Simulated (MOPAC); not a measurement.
# C2H4ClIn (SMILES C=[CH][InH][Cl]), step by step

Aim: a structure relaxation (singlet C2H4ClIn, PM3), then a structure relaxation (singlet C2H4ClIn, PM3), then a calculation of the kind “saddle” (singlet C2H4ClIn, PM3), then a saddle-point search (singlet C2H4ClIn, PM3), then vibrational wavenumbers (singlet C2H4ClIn, PM3), then the intrinsic reaction coordinate (singlet C2H4ClIn, PM3) of C2H4ClIn. 

The results are computed with MOPAC 23.2.5.

6 further runs of the same task are left out: 6 that didn't finish.

## (1) The molecule

C2H4ClIn has 8 atoms, charge 0, and is taken as a singlet. As SMILES, `C=[CH][InH][Cl]`. The shape comes from GFN2-xTB, which is rough for such elements, and wasn't checked as a minimum. This is one conformer, not always the lowest. The run starts from this shape.

Bond lengths: C1–C2 1.319 Å, C2–In3 2.217 Å, In3–Cl4 2.300 Å, C1–H5 1.087 Å, C1–H6 1.084 Å, C2–H7 1.082 Å, In3–H8 1.749 Å. Angles: C1–C2–In3 119.0°, C2–In3–Cl4 118.8°, C1–C2–H7 121.9°, In3–C2–H7 119.0°, C2–C1–H5 121.4°, C2–C1–H6 122.8°, C2–In3–H8 125.0°, Cl4–In3–H8 116.2°, H5–C1–H6 115.7°.

## (2) A geometry optimisation at PM3 (run 1)

mol.mop

```
GNORM=0.2 CYCLES=200 PM3 AUX(PRECISION=6) T=10M THREADS=1
C2H4ClIn optimise

C     -0.778840 +1     1.248620 +1     0.310970 +1
C      0.388050 +1     0.790200 +1    -0.098430 +1
In     0.678920 +1    -1.399680 +1    -0.284940 +1
Cl    -1.069380 +1    -2.798180 +1     0.243150 +1
H     -1.597710 +1     0.577100 +1     0.554440 +1
H     -0.987560 +1     2.305680 +1     0.425240 +1
H      1.209150 +1     1.451600 +1    -0.343650 +1
H      2.157350 +1    -2.175350 +1    -0.806780 +1
```

The run is started by

```console
$ mopac mol.mop
```

mol.out:

```text
MOPAC v23.2.5
PM3 CALCULATION RESULTS
[...]
 *  GNORM      - EXIT WHEN GRADIENT NORM DROPS BELOW 0.200
[...]
           Empirical Formula: C2 H4 In Cl  =     8 atoms
      MOLECULAR POINT GROUP   :   Cs
[...]
 CYCLE:     1 TIME:   0.004 TIME LEFT: 10.00M  GRAD.:    61.696 HEAT:  15.79005
[...]
 CYCLE:    31 TIME:   0.000 TIME LEFT: 10.00M  GRAD.:     0.185 HEAT:  9.661259
[...]
     SCF FIELD WAS ACHIEVED
[...]
          FINAL HEAT OF FORMATION =          9.66126 KCAL/MOL =      40.42271 KJ/MOL
          COSMO AREA              =        127.17 SQUARE ANGSTROMS
          COSMO VOLUME            =        115.84 CUBIC ANGSTROMS
          GRADIENT NORM           =          0.18456          =       0.06525 PER ATOM
          IONIZATION POTENTIAL    =         10.486650 EV
          HOMO LUMO ENERGIES (EV) =        -10.487 -2.843
          NO. OF FILLED LEVELS    =         11
          MOLECULAR WEIGHT        =        178.3266         POINT GROUP:  Cs
[...]
                             CARTESIAN COORDINATES
   1    C       -0.810394680     1.000403321     0.307956350
   2    C        0.410562876     0.685910344    -0.105098607
   3   In        0.743310990    -1.354738139    -0.306285455
   4   Cl       -1.146315250    -2.562704962     0.282820056
   5    H       -1.574890494     0.253686293     0.525161134
   6    H       -1.144251871     2.026043215     0.462500797
   7    H        1.185316096     1.420764052    -0.325264973
   8    H        2.115295139    -2.200832705    -0.807173493
           Empirical Formula: C2 H4 In Cl  =     8 atoms
      MOLECULAR POINT GROUP   :   Cs
[...]
              NET ATOMIC CHARGES AND DIPOLE CONTRIBUTIONS
  ATOM NO.   TYPE          CHARGE      No. of ELECS.   s-Pop       p-Pop
    1          C          -0.038834        4.0388     1.18514     2.85370
    2          C          -0.201790        4.2018     1.21403     2.98776
    3         In          -0.055269        3.0553     1.17022     1.88504
    4         Cl          -0.040881        7.0409     1.96704     5.07384
    5          H           0.087004        0.9130     0.91300
    6          H           0.075690        0.9243     0.92431
    7          H           0.113998        0.8860     0.88600
    8          H           0.060081        0.9399     0.93992
 DIPOLE           X         Y         Z       TOTAL
 POINT-CHG.    -0.034     0.997     0.047     0.999
 HYBRID        -0.123     0.648     0.066     0.663
 SUM           -0.157     1.644     0.113     1.656
[...]
 * JOB ENDED NORMALLY *
[...]
```

Wall time 0.1 s (1 thread of Arm Neoverse N1, shared host).

The path in brief:

| step | energy from the first frame kept (eV) | largest force (eV/Å) |
| --- | --- | --- |
| 0 | 0.0000 | 1.8528 |
| 2 | -0.1738 | 1.0625 |
| 4 | -0.1946 | 1.5653 |
| 6 | -0.2214 | 0.4726 |
| 8 | -0.2304 | 0.1228 |
| 10 | -0.2372 | 0.1591 |
| 12 | -0.2457 | 0.1623 |
| 14 | -0.2560 | 0.1770 |
| 16 | -0.2618 | 0.1761 |
| 18 | -0.2644 | 0.0957 |
| 20 | -0.2652 | 0.0397 |
| 22 | -0.2655 | 0.0204 |
| 24 | -0.2657 | 0.0170 |
| 26 | -0.2657 | 0.0091 |
| 28 | -0.2658 | 0.0096 |
| 30 | -0.2658 | 0.0042 |

After the run. Bond lengths: C1–C2 1.327 Å, C2–In3 2.077 Å, In3–Cl4 2.319 Å, C1–H5 1.091 Å, C1–H6 1.090 Å, C2–H7 1.090 Å, In3–H8 1.688 Å. Angles: C1–C2–In3 114.2°, C2–In3–Cl4 110.9°, C1–C2–H7 123.9°, In3–C2–H7 121.9°, C2–C1–H5 123.0°, C2–C1–H6 123.3°, C2–In3–H8 130.6°, Cl4–In3–H8 118.5°, H5–C1–H6 113.7°.

## (3) Base: a structure relaxation at PM3 (run 2)

run.mop

```
PM3 GNORM=0.2 CYCLES=200 AUX(PRECISION=6) T=10M THREADS=1
PM3 optimise

C     -0.778840 +1     1.248620 +1     0.310970 +1
C      0.388050 +1     0.790200 +1    -0.098430 +1
In     0.678920 +1    -1.399680 +1    -0.284940 +1
Cl    -1.069380 +1    -2.798180 +1     0.243150 +1
H      0.482510 +1    -0.259230 +1    -0.176242 +1
H     -0.987560 +1     2.305680 +1     0.425240 +1
H      1.209150 +1     1.451600 +1    -0.343650 +1
H      2.157350 +1    -2.175350 +1    -0.806780 +1
```

The run is started by

```console
$ mopac run.mop
```

run.out:

```text
MOPAC v23.2.5
PM3 CALCULATION RESULTS
[...]
 *  GNORM      - EXIT WHEN GRADIENT NORM DROPS BELOW 0.200
[...]
           Empirical Formula: C2 H4 In Cl  =     8 atoms
      MOLECULAR POINT GROUP   :   Cs
[...]
 CYCLE:     1 TIME:   0.004 TIME LEFT: 10.00M  GRAD.:   353.236 HEAT:  210.6602
[...]
 CYCLE:    44 TIME:   0.004 TIME LEFT: 10.00M  GRAD.:     0.124 HEAT:  53.58180
[...]
     SCF FIELD WAS ACHIEVED
[...]
          FINAL HEAT OF FORMATION =         53.58186 KCAL/MOL =     224.18648 KJ/MOL
          COSMO AREA              =        161.29 SQUARE ANGSTROMS
          COSMO VOLUME            =        127.51 CUBIC ANGSTROMS
          GRADIENT NORM           =          0.12358          =       0.04369 PER ATOM
          IONIZATION POTENTIAL    =         10.767141 EV
          HOMO LUMO ENERGIES (EV) =        -10.767 -3.129
          NO. OF FILLED LEVELS    =         11
          MOLECULAR WEIGHT        =        178.3266         POINT GROUP:  C1
[...]
                             CARTESIAN COORDINATES
   1    C       -1.340042858     5.063507564     0.562507315
   2    C       -0.319525792     4.451744029     0.552110970
   3   In        1.095372565    -3.339570696    -0.627849710
   4   Cl       -0.907639316    -3.984770484     0.310638321
   5    H        1.229700305    -1.715885296    -1.069494375
   6    H       -2.253583605     5.609839298     0.571174677
   7    H        0.593101534     3.904006106     0.542861137
   8    H        2.267958891    -4.541898137    -0.800294359
           Empirical Formula: C2 H4 In Cl  =     8 atoms
      MOLECULAR POINT GROUP   :   C1
[...]
              NET ATOMIC CHARGES AND DIPOLE CONTRIBUTIONS
  ATOM NO.   TYPE          CHARGE      No. of ELECS.   s-Pop       p-Pop
    1          C          -0.193540        4.1935     1.22236     2.97118
    2          C          -0.193150        4.1932     1.22238     2.97077
    3         In          -0.046638        3.0466     1.18800     1.85863
    4         Cl           0.001198        6.9988     1.96643     5.03237
    5          H           0.022406        0.9776     0.97759
    6          H           0.193301        0.8067     0.80670
    7          H           0.193390        0.8066     0.80661
    8          H           0.023034        0.9770     0.97697
 DIPOLE           X         Y         Z       TOTAL
 POINT-CHG.     0.133     0.036    -0.062     0.151
 HYBRID         0.053     0.019    -0.026     0.062
 SUM            0.186     0.054    -0.088     0.213
[...]
 * JOB ENDED NORMALLY *
[...]
```

It took 0.12 s on 1 thread of Arm Neoverse N1, shared host.

The path in brief:

| step | energy from the first frame kept (eV) | largest force (eV/Å) |
| --- | --- | --- |
| 0 | 0.0000 | 11.2830 |
| 2 | -2.9752 | 6.5991 |
| 4 | -4.4475 | 6.7289 |
| 6 | -5.5730 | 5.9192 |
| 8 | -6.2438 | 1.8691 |
| 10 | -6.4493 | 1.4188 |
| 12 | -6.5190 | 0.4702 |
| 14 | -6.5636 | 0.2531 |
| 16 | -6.6068 | 0.3513 |
| 18 | -6.6827 | 0.3548 |
| 20 | -6.7206 | 0.3369 |
| 22 | -6.7445 | 0.2606 |
| 24 | -6.7693 | 0.1774 |
| 26 | -6.7885 | 0.2098 |
| 28 | -6.8011 | 0.1332 |
| 30 | -6.8081 | 0.1845 |
| 32 | -6.8096 | 0.1837 |
| 34 | -6.8107 | 0.0921 |
| 36 | -6.8111 | 0.0356 |
| 38 | -6.8112 | 0.0164 |
| 40 | -6.8114 | 0.0113 |
| 42 | -6.8115 | 0.0086 |
| 43 | -6.8116 | 0.0027 |

After the run. Bond lengths: C1–C2 1.190 Å, In3–Cl4 2.304 Å, In3–H5 1.688 Å, C1–H6 1.064 Å, C2–H7 1.064 Å, In3–H8 1.688 Å. Angles: C1–C2–H7 180.0°, C2–C1–H6 179.9°, Cl4–In3–H5 116.4°, Cl4–In3–H8 116.5°, H5–In3–H8 127.1°.

## (4) A calculation of the kind “saddle” at PM3 (run 3)

mol.mop

```
XYZ BAR=0.05 SADDLE PM3 AUX(PRECISION=9) THREADS=1
C2H4ClIn charge 0

C     -0.810395     1.000403     0.307956
C      0.410563     0.685910    -0.105099
In     0.743311    -1.354738    -0.306285
Cl    -1.146315    -2.562705     0.282820
H     -1.574890     0.253686     0.525161
H     -1.144252     2.026043     0.462501
H      1.185316     1.420764    -0.325265
H      2.115295    -2.200833    -0.807173

C     -1.340043     5.063508     0.562507
C     -0.319526     4.451744     0.552111
In     1.095373    -3.339571    -0.627850
Cl    -0.907639    -3.984770     0.310638
H      1.229700    -1.715885    -1.069494
H     -2.253584     5.609839     0.571175
H      0.593102     3.904006     0.542861
H      2.267959    -4.541898    -0.800294
```

The run is started by

```console
$ mopac mol.mop
```

mol.out:

```text
MOPAC v23.2.5
PM3 CALCULATION RESULTS
[...]
           Empirical Formula: C2 H4 In Cl  =     8 atoms
      MOLECULAR POINT GROUP   :   Cs
[...]
 GRADIENT NORM       0.140988
[...]
 GRADIENT NORM      16.687198
[...]
          GRADIENT NORM           =          9.12073          =       3.22466 PER ATOM
[...]
          NO. OF FILLED LEVELS    =         11
[...]
     SCF FIELD WAS ACHIEVED
[...]
          FINAL HEAT OF FORMATION =         54.41238 KCAL/MOL =     227.66141 KJ/MOL
          COSMO AREA              =        127.55 SQUARE ANGSTROMS
          COSMO VOLUME            =        116.11 CUBIC ANGSTROMS
          GRADIENT NORM           =          8.05225          =       2.84690 PER ATOM
          IONIZATION POTENTIAL    =          9.888984 EV
          HOMO LUMO ENERGIES (EV) =         -9.889 -2.360
          NO. OF FILLED LEVELS    =         11
          MOLECULAR WEIGHT        =        178.3266         POINT GROUP:  C1
[...]
                             CARTESIAN COORDINATES
   1    C       -0.712625259     1.955428413    -0.043537493
   2    C        0.398492844     1.795895576     0.547868273
   3   In        0.256660591    -0.335958674    -0.059062645
   4   Cl       -0.619966953    -1.644623346     1.707367569
   5    H       -1.096776160     0.526138878    -0.834966503
   6    H       -1.601582863     2.479861209    -0.346411694
   7    H        1.184813391     2.297135589     1.091298934
   8    H        1.549130586    -0.859073175    -1.008583895
           Empirical Formula: C2 H4 In Cl  =     8 atoms
      MOLECULAR POINT GROUP   :   C1
[...]
              NET ATOMIC CHARGES AND DIPOLE CONTRIBUTIONS
  ATOM NO.   TYPE          CHARGE      No. of ELECS.   s-Pop       p-Pop
    1          C           0.151664        3.8483     1.19718     2.65116
    2          C          -0.259560        4.2596     1.22867     3.03089
    3         In          -0.276862        3.2769     1.03591     2.24095
    4         Cl          -0.027345        7.0273     1.97095     5.05640
    5          H          -0.062913        1.0629     1.06291
    6          H           0.174348        0.8257     0.82565
    7          H           0.210645        0.7894     0.78936
    8          H           0.090025        0.9100     0.90998
 DIPOLE           X         Y         Z       TOTAL
 POINT-CHG.    -0.417     3.719    -0.230     3.749
 HYBRID        -0.675     1.221    -0.374     1.445
 SUM           -1.092     4.940    -0.604     5.095
[...]
 * JOB ENDED NORMALLY *
[...]
```

Wall time 1.4 s (1 thread of Arm Neoverse N1, shared host).

## (5) Base: a saddle-point search at PM3 (run 4)

input.mop

```
PM3 CYCLES=150 GNORM=0.1 TS AUX(PRECISION=6) T=10M THREADS=1
C2H4ClIn ts

C     -0.712625 1     1.955428 1    -0.043537 1
C      0.398493 1     1.795896 1     0.547868 1
In     0.256661 1    -0.335959 1    -0.059063 1
Cl    -0.619967 1    -1.644623 1     1.707368 1
H     -1.096776 1     0.526139 1    -0.834967 1
H     -1.601583 1     2.479861 1    -0.346412 1
H      1.184813 1     2.297136 1     1.091299 1
H      1.549131 1    -0.859073 1    -1.008584 1
```

The run is started by

```console
$ mopac input.mop
```

input.out:

```text
MOPAC v23.2.5
PM3 CALCULATION RESULTS
[...]
 *  GNORM      - EXIT WHEN GRADIENT NORM DROPS BELOW 0.100
[...]
           Empirical Formula: C2 H4 In Cl  =     8 atoms
      MOLECULAR POINT GROUP   :   C1
[...]
 CYCLE:     1 TIME:   0.043 TIME LEFT: 10.00M  GRAD.:     7.974 HEAT:  54.41207
[...]
 CYCLE:    10 TIME:   0.000 TIME LEFT: 10.00M  GRAD.:     0.053 HEAT:  53.64871
[...]
     SCF FIELD WAS ACHIEVED
[...]
          FINAL HEAT OF FORMATION =         53.64871 KCAL/MOL =     224.46621 KJ/MOL
          COSMO AREA              =        126.90 SQUARE ANGSTROMS
          COSMO VOLUME            =        115.56 CUBIC ANGSTROMS
          GRADIENT NORM           =          0.05265          =       0.01862 PER ATOM
          IONIZATION POTENTIAL    =          9.917332 EV
          HOMO LUMO ENERGIES (EV) =         -9.917 -2.376
          NO. OF FILLED LEVELS    =         11
          MOLECULAR WEIGHT        =        178.3266         POINT GROUP:  C1
[...]
                             CARTESIAN COORDINATES
   1    C       -0.665050531     1.940369950    -0.072829506
   2    C        0.373924583     1.765387090     0.626743116
   3   In        0.230659450    -0.333647108    -0.084848249
   4   Cl       -0.571583234    -1.611120036     1.737976398
   5    H       -1.104101001     0.512518013    -0.876149192
   6    H       -1.497414997     2.471925852    -0.493619316
   7    H        1.075171439     2.247012546     1.288259253
   8    H        1.473076611    -0.853469645    -1.094637507
           Empirical Formula: C2 H4 In Cl  =     8 atoms
      MOLECULAR POINT GROUP   :   C1
[...]
              NET ATOMIC CHARGES AND DIPOLE CONTRIBUTIONS
  ATOM NO.   TYPE          CHARGE      No. of ELECS.   s-Pop       p-Pop
    1          C           0.137649        3.8624     1.19607     2.66628
    2          C          -0.242354        4.2424     1.22583     3.01653
    3         In          -0.293141        3.2931     1.03202     2.26112
    4         Cl          -0.024706        7.0247     1.97098     5.05372
    5          H          -0.050951        1.0510     1.05095
    6          H           0.176330        0.8237     0.82367
    7          H           0.212710        0.7873     0.78729
    8          H           0.084464        0.9155     0.91554
 DIPOLE           X         Y         Z       TOTAL
 POINT-CHG.    -0.434     3.806    -0.196     3.836
 HYBRID        -0.621     1.173    -0.399     1.386
 SUM           -1.055     4.979    -0.595     5.124
[...]
 * JOB ENDED NORMALLY *
[...]
```

Wall time 0.1 s (1 thread of Arm Neoverse N1, shared host).

The path in brief:

| step | energy from the first frame kept (eV) | largest force (eV/Å) |
| --- | --- | --- |
| 0 | 0.0000 | 0.2239 |
| 1 | -0.0181 | 0.0775 |
| 2 | -0.0313 | 0.1939 |
| 3 | -0.0329 | 0.0275 |
| 4 | -0.0330 | 0.0612 |
| 5 | -0.0331 | 0.0249 |
| 6 | -0.0331 | 0.0105 |
| 7 | -0.0330 | 0.0509 |
| 8 | -0.0331 | 0.0053 |
| 9 | -0.0331 | 0.0016 |

After the run. Bond lengths: C1–C2 1.265 Å, C2–In3 2.221 Å, In3–Cl4 2.366 Å, In3–H5 1.767 Å, C1–H6 1.074 Å, C2–H7 1.078 Å, In3–H8 1.683 Å. Angles: C1–C2–In3 84.3°, C2–In3–Cl4 106.6°, C1–C2–H7 144.3°, In3–C2–H7 131.4°, C2–C1–H6 157.3°, C2–In3–H5 74.9°, C2–In3–H8 115.9°, Cl4–In3–H5 110.3°, Cl4–In3–H8 123.1°, H5–In3–H8 115.9°.

## (6) Base: vibrational wavenumbers at PM3 (run 5)

run.mop

```
PM3 FORCE THREADS=1 AUX(PRECISION=6)
C2H4ClIn, PM3

C     -0.665051 +1     1.940370 +1    -0.072830 +1
C      0.373925 +1     1.765387 +1     0.626743 +1
In     0.230659 +1    -0.333647 +1    -0.084848 +1
Cl    -0.571583 +1    -1.611120 +1     1.737976 +1
H     -1.104101 +1     0.512518 +1    -0.876149 +1
H     -1.497415 +1     2.471926 +1    -0.493619 +1
H      1.075171 +1     2.247013 +1     1.288259 +1
H      1.473077 +1    -0.853470 +1    -1.094638 +1
```

The run is started by

```console
$ mopac run.mop
```

run.out:

```text
MOPAC v23.2.5
PM3 CALCULATION RESULTS
[...]
           Empirical Formula: C2 H4 In Cl  =     8 atoms
      MOLECULAR POINT GROUP   :   C1
[...]
 DIPOLE           X         Y         Z       TOTAL
 POINT-CHG.    -0.991    -3.623     0.778     3.836
 HYBRID        -0.894    -1.034     0.229     1.386
 SUM           -1.885    -4.657     1.007     5.124
          GRADIENT NORM =   0.07010
[...]
         ENERGY IS NOT MEANINGFULL. ZERO POINT ENERGY PRINTED
[...]
 FREQUENCY          -902.11         C 1 -- C 2         +26.8% (-38.5%)     95.3%
[...]
 FREQUENCY            93.27         C 1 -- In3         +32.6% (280.3%)      3.0%
[...]
 FREQUENCY          1837.39         C 1 -- C 2         +47.8% ( 97.5%)    100.0%
[...]
 FREQUENCY          1981.80         In3 -- H 8         +99.8% ( 99.9%)    100.0%
[...]
 FREQUENCY          3206.64         C 1 -- H 6         +64.4% ( 81.6%)     99.9%
[...]
 FREQUENCY          3243.29         C 2 -- H 7         +62.0% ( 81.0%)     99.9%
[...]
           FORCE CONSTANT IN CARTESIAN COORDINATES (Millidynes/A)
    ATOM   CHEMICAL       X               Y               Z
   NUMBER   SYMBOL  FORCE CONSTANT  FORCE CONSTANT  FORCE CONSTANT
      1       C       16.253129        1.326118        1.270946
      2       C       15.939217        3.325476        1.338684
      3      In        1.683896        1.964002        2.322357
      4      Cl        0.104619        0.146752        0.705690
      5       H        1.858262        0.082156        0.235569
      6       H        4.892539        0.992930        0.264307
      7       H        3.868564        2.157476        0.301325
      8       H        0.339859        0.611361        1.619841
[...]
 * JOB ENDED NORMALLY *
[...]
```

Wall time 0.14 s (1 thread of Arm Neoverse N1, shared host).

## (7) Base: the intrinsic reaction coordinate at PM3 (path step 0.2 angstrom) (run 6)

c2h4clin.mop

```
PM3 X-PRIORITY=0.2 IRC=1* CYCLES=60 AUX(PRECISION=9) THREADS=1
irc of C2H4ClIn

C -0.665051 1 1.940370 1 -0.072830 1
C 0.373925 1 1.765387 1 0.626743 1
In 0.230659 1 -0.333647 1 -0.084848 1
Cl -0.571583 1 -1.611120 1 1.737976 1
H -1.104101 1 0.512518 1 -0.876149 1
H -1.497415 1 2.471926 1 -0.493619 1
H 1.075171 1 2.247013 1 1.288259 1
H 1.473077 1 -0.853470 1 -1.094638 1
```

The run is started by

```console
$ mopac c2h4clin.mop
```

c2h4clin.out:

```text
MOPAC v23.2.5
PM3 CALCULATION RESULTS
[...]
          CARTESIAN COORDINATES
    NO.       ATOM           X           Y           Z
     1         C         -0.6651      1.9404     -0.0728
     2         C          0.3739      1.7654      0.6267
     3        In          0.2307     -0.3336     -0.0848
     4        Cl         -0.5716     -1.6111      1.7380
     5         H         -1.1041      0.5125     -0.8761
     6         H         -1.4974      2.4719     -0.4936
     7         H          1.0752      2.2470      1.2883
     8         H          1.4731     -0.8535     -1.0946
           Empirical Formula: C2 H4 In Cl  =     8 atoms
      MOLECULAR POINT GROUP   :   C1
[...]
 DIPOLE           X         Y         Z       TOTAL
 POINT-CHG.    -0.991    -3.623     0.778     3.836
 HYBRID        -0.894    -1.034     0.229     1.386
 SUM           -1.885    -4.657     1.007     5.124
          GRADIENT NORM =   0.07650
[...]
     POINT   POTENTIAL  +  ENERGY LOST   =   TOTAL      ERROR    REF%   MOVEMENT
       1      53.64871      0.00000         53.64871   0.00000     1   %  0.0000
[...]
     POINT   POTENTIAL  +  ENERGY LOST   =   TOTAL      ERROR    REF%   MOVEMENT
       1      53.64871      0.00000         53.64871   0.00000     1   %  0.0000
[...]
 * JOB ENDED NORMALLY *
[...]
```

It took 11 s on 1 thread of Arm Neoverse N1, shared host.

Steps, from the record of the run:

| step | energy from the first frame kept (eV) |
| --- | --- |
| 0 | 0.0000 |
| 4 | 0.0177 |
| 8 | 0.0705 |
| 12 | 0.2079 |
| 16 | 0.3984 |
| 20 | 0.6866 |
| 24 | 1.0664 |
| 28 | 1.0427 |
| 32 | 0.4594 |
| 36 | 0.1160 |
| 40 | -0.1529 |
| 44 | -0.4005 |
| 48 | -0.5961 |
| 52 | -0.6515 |
| 56 | -0.6660 |
| 60 | -0.6822 |
| 64 | -0.6990 |
| 68 | -0.7150 |
| 72 | -0.7293 |
| 76 | -0.7409 |
| 80 | -0.7492 |
| 82 | -0.7521 |

## (8) Results

| quantity | value |
| --- | --- |
| run 1, PM3: dipole moment | 1.66 D |
| run 1, PM3: HOMO energy | -10.49 eV |
| run 1, PM3: LUMO energy | -2.84 eV |
| run 1, PM3: HOMO–LUMO gap | 7.64 eV |
| run 1, PM3: heat of formation | 9.7 kcal/mol |
| base, run 2: dipole moment | 0.21 D |
| base, run 2: HOMO energy | -10.77 eV |
| base, run 2: LUMO energy | -3.13 eV |
| base, run 2: HOMO–LUMO gap | 7.64 eV |
| base, run 2: heat of formation | 53.6 kcal/mol |
| run 3, PM3: dipole moment | 5.10 D |
| run 3, PM3: HOMO energy | -9.89 eV |
| run 3, PM3: LUMO energy | -2.36 eV |
| run 3, PM3: HOMO–LUMO gap | 7.53 eV |
| run 3, PM3: heat of formation | 54.4 kcal/mol |
| run 3, PM3: largest force on an atom | 0.233 eV/Å |
| base, run 4: dipole moment | 5.12 D |
| base, run 4: HOMO energy | -9.92 eV |
| base, run 4: LUMO energy | -2.38 eV |
| base, run 4: HOMO–LUMO gap | 7.54 eV |
| base, run 4: heat of formation | 53.6 kcal/mol |
| base, run 5: heat of formation | 53.6 kcal/mol |
| base, run 5: lowest harmonic wavenumber | 902i cm⁻¹ (imaginary) |
| base, run 5: highest harmonic wavenumber | 3243 cm⁻¹ |
| base, run 6: heat of formation | 53.6 kcal/mol |

What this shows: The optimisation (run 1, PM3) took 30 steps and changed the energy by -0.266 eV. The optimisation (base, run 2) took 43 steps and changed the energy by -6.812 eV. Bonds broke or formed on the way. 1 mode is imaginary (lowest 902i cm⁻¹): a first-order saddle point.
